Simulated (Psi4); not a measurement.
# CH3Cl2Pb− (SMILES [CH3][Pb-]([Cl])[Cl]): MN15/def2-TZVP (density fitting, core potential, sweep point 7)

What is the vertical electron affinity of CH3Cl2Pb− at MN15/def2-TZVP (density fitting, core potential, sweep point 7)? 

The calculation is run with Psi4 1.11.

4 further runs of the same task are left out: 4 set aside as unsound or not needed.

### 1 The structure to begin with

CH3Cl2Pb−: 7 atoms, total charge -1, spin state singlet. SMILES: `[CH3][Pb-]([Cl])[Cl]`. Geometry: a GFN2-xTB relaxation, a rough one for these elements and not checked as a minimum.

Bond lengths: C1–Pb2 2.401 Å, Pb2–Cl3 2.608 Å, Pb2–Cl4 2.609 Å, C1–H5 1.091 Å, C1–H6 1.085 Å, C1–H7 1.085 Å. Angles: C1–Pb2–Cl3 96.4°, C1–Pb2–Cl4 96.3°, Cl3–Pb2–Cl4 107.3°, Pb2–C1–H5 109.8°, Pb2–C1–H6 112.2°, Pb2–C1–H7 112.6°, H5–C1–H6 107.4°, H5–C1–H7 107.3°, H6–C1–H7 107.3°.

### 2 The energy at MN15/def2-TZVP (density fitting, core potential, sweep point 7)

Contents of calc.dat:

```
memory 1.6 GB

molecule mol {
  -1 1
  C     -1.95295636    -0.00321253    -0.01948308
  Pb     2.19533263     0.00325033    -1.85758188
  Cl     3.86666311    -3.96213207     0.54613085
  Cl     3.84636745     3.97847820     0.54467576
  H     -3.36847461    -0.27355675    -1.49282695
  H     -2.38300133     1.76387036     0.92823347
  H     -2.20396868    -1.50667864     1.35085182
  units bohr
  symmetry c1
}

set {
  reference            rks
  puream               true
  scf_type             df
  dft_radial_points    150
  dft_spherical_points 974
}

energy('mn15/def2-TZVP')
print_variables()
```

On the command line:

```sh
$ psi4 -i calc.dat -o calc.out -n 1
```

calc.out:

```text
[...]
    !!!  WARNING: ECP capability is in beta. Please check occupations closely.  !!!
[...]
  Running in c1 symmetry.
[...]
  Nuclear repulsion =  280.760177241920758
[...]
  Multiplicity = 1
[...]
  Nalpha       = 33
  Nbeta        = 33
[...]
    Number of basis functions: 173
[...]
 WARNING: Atomic UHF is not converging! Try casting from a smaller basis or call Rob at CCMST.
   -------------------------
[...]
   @DF-RKS iter   1: -1152.28838635874467   -1.47475e+00   6.04609e-03 ADIIS/DIIS
[...]
   @DF-RKS iter   9: -1152.78604259558142   -8.42397e-08   5.25787e-07 DIIS
[...]
    Orbital Energies [Eh]
    ---------------------
    Doubly Occupied:
       1A   -100.119383     2A   -100.119288     3A     -9.864770
       4A     -8.942342     5A     -8.942247     6A     -6.957752
       7A     -6.957659     8A     -6.953715     9A     -6.953617
      10A     -6.953103    11A     -6.953008    12A     -5.235094
      13A     -3.114493    14A     -3.113641    15A     -3.107318
      16A     -0.713077    17A     -0.706939    18A     -0.703769
      19A     -0.700460    20A     -0.699532    21A     -0.623011
      22A     -0.610569    23A     -0.558444    24A     -0.371785
      25A     -0.276952    26A     -0.274203    27A     -0.192298
      28A     -0.178740    29A     -0.172318    30A     -0.161117
      31A     -0.157684    32A     -0.149954    33A     -0.094682
[...]
  @DF-RKS Final Energy: -1152.78604259558142
   => Energetics <=
    Nuclear Repulsion Energy =            280.7601772419207578
    One-Electron Energy =               -2233.9796740058986870
    Two-Electron Energy =                 845.5214459956168866
    DFT Exchange-Correlation Energy =     -45.0879918272204208
    Empirical Dispersion Energy =           0.0000000000000000
    VV10 Nonlocal Energy =                  0.0000000000000000
    Total Energy =                      -1152.7860425955814208
[...]
 Multipole Moments:
 ------------------------------------------------------------------------------------
     Multipole            Electronic (a.u.)      Nuclear  (a.u.)        Total (a.u.)
 ------------------------------------------------------------------------------------
 L = 1.  Multiply by 2.5417464519 to convert [e a0] to [Debye]
 Dipole X            :         -6.2683239            5.5674189           -0.7009050
 Dipole Y            :         -0.0527278            0.0491352           -0.0035926
 Dipole Z            :        -57.4403878           55.4820960           -1.9582918
 Magnitude           :                                                    2.0799489
[...]
```

Run time: 3.8 min. Hardware: 1 thread of Intel Xeon Platinum 8259CL at 2.50GHz (Skylake/Cascade Lake), shared host; peak memory 1.3 GiB.

### 3 Doublet [CH3Cl2Pb]2−

Contents of input.dat:

```
memory 1.6 GB

molecule geom {
  -2 2
  C     -1.95295636    -0.00321253    -0.01948308
  Pb     2.19533263     0.00325033    -1.85758188
  Cl     3.86666311    -3.96213207     0.54613085
  Cl     3.84636745     3.97847820     0.54467576
  H     -3.36847461    -0.27355675    -1.49282695
  H     -2.38300133     1.76387036     0.92823347
  H     -2.20396868    -1.50667864     1.35085182
  units au
  symmetry c1
}

set reference uks
set puream true
set scf_type df
set dft_radial_points 150
set dft_spherical_points 974
set maxiter 100

energy('mn15/def2-TZVP')
```

On the command line:

```sh
$ psi4 -n 1 input.dat output.dat
```

output.dat:

```text
[...]
    !!!  WARNING: ECP capability is in beta. Please check occupations closely.  !!!
[...]
  Running in c1 symmetry.
[...]
  Nuclear repulsion =  280.760177241920758
[...]
  Multiplicity = 2
[...]
  Nalpha       = 34
  Nbeta        = 33
[...]
    Number of basis functions: 173
[...]
 WARNING: Atomic UHF is not converging! Try casting from a smaller basis or call Rob at CCMST.
   -------------------------
[...]
   @DF-UKS iter   1: -1151.92021565713276   -1.10658e+00   6.75675e-03 DIIS/ADIIS
[...]
   @DF-UKS iter  10: -1152.61808771233859   -5.10995e-07   8.40669e-07 DIIS
[...]
   @S^2 Observed:                7.523317936E-01
[...]
    Orbital Energies [Eh]
    ---------------------
    Alpha Occupied:
       1A    -99.946250     2A    -99.946212     3A     -9.706757
       4A     -8.770049     5A     -8.770023     6A     -6.784035
       7A     -6.783989     8A     -6.781604     9A     -6.781577
      10A     -6.781565    11A     -6.781550    12A     -5.033249
      13A     -2.914817    14A     -2.908708    15A     -2.907782
      16A     -0.514403    17A     -0.511998    18A     -0.503651
      19A     -0.502097    20A     -0.499495    21A     -0.454279
      22A     -0.441772    23A     -0.401592    24A     -0.193805
      25A     -0.121812    26A     -0.121093    27A     -0.027114
      28A     -0.014634    29A     -0.008147    30A      0.002519
      31A      0.004294    32A      0.014263    33A      0.072373
      34A      0.210450
[...]
  @DF-UKS Final Energy: -1152.61808771233859
   => Energetics <=
    Nuclear Repulsion Energy =            280.7601772419207578
    One-Electron Energy =               -2245.4481551101625882
    Two-Electron Energy =                 857.2907823169723542
    DFT Exchange-Correlation Energy =     -45.2208921610691306
    Empirical Dispersion Energy =           0.0000000000000000
    VV10 Nonlocal Energy =                  0.0000000000000000
    Total Energy =                      -1152.6180877123385926
[...]
 Multipole Moments:
 ------------------------------------------------------------------------------------
     Multipole            Electronic (a.u.)      Nuclear  (a.u.)        Total (a.u.)
 ------------------------------------------------------------------------------------
 L = 1.  Multiply by 2.5417464519 to convert [e a0] to [Debye]
 Dipole X            :         -5.7973303            5.5674189           -0.2299113
 Dipole Y            :         -0.0597896            0.0491352           -0.0106544
 Dipole Z            :        -56.8506255           55.4820960           -1.3685295
 Magnitude           :                                                    1.3877484
[...]
```

Wall time 5 min (1 thread of Intel Xeon Platinum 8259CL at 2.50GHz (Skylake/Cascade Lake), shared host); peak memory 1.3 GiB.

### 4 Summary of results

At MN15/def2-TZVP (density fitting, core potential, sweep point 7):

```
                                                                quantity           value
                                         singlet CH3Cl2Pb−: total energy  -1152.78604 Eh
                                          singlet CH3Cl2Pb−: HOMO energy        -2.58 eV
                                          singlet CH3Cl2Pb−: LUMO energy         3.60 eV
singlet CH3Cl2Pb−: HOMO–LUMO gap (to an unbound level, set by the basis)         6.18 eV
                                      doublet [CH3Cl2Pb]2−: total energy  -1152.61809 Eh
                doublet [CH3Cl2Pb]2−: HOMO energy (highest over α and β)         5.73 eV
                 doublet [CH3Cl2Pb]2−: LUMO energy (lowest over α and β)         8.27 eV
                                              doublet [CH3Cl2Pb]2−: ⟨S²⟩           0.752
                     vertical electron affinity (to the doublet dianion)       -4.570 eV
```

In words: The dianion lies 4.57 eV (105 kcal/mol) above the anion: the electron isn't bound at this level, and such a value depends on the basis. Without diffuse functions anions come out too high. The HOMO (doublet [CH3Cl2Pb]2−) lies at positive energy, 5.73 eV; only total energies tell whether the electron is bound.
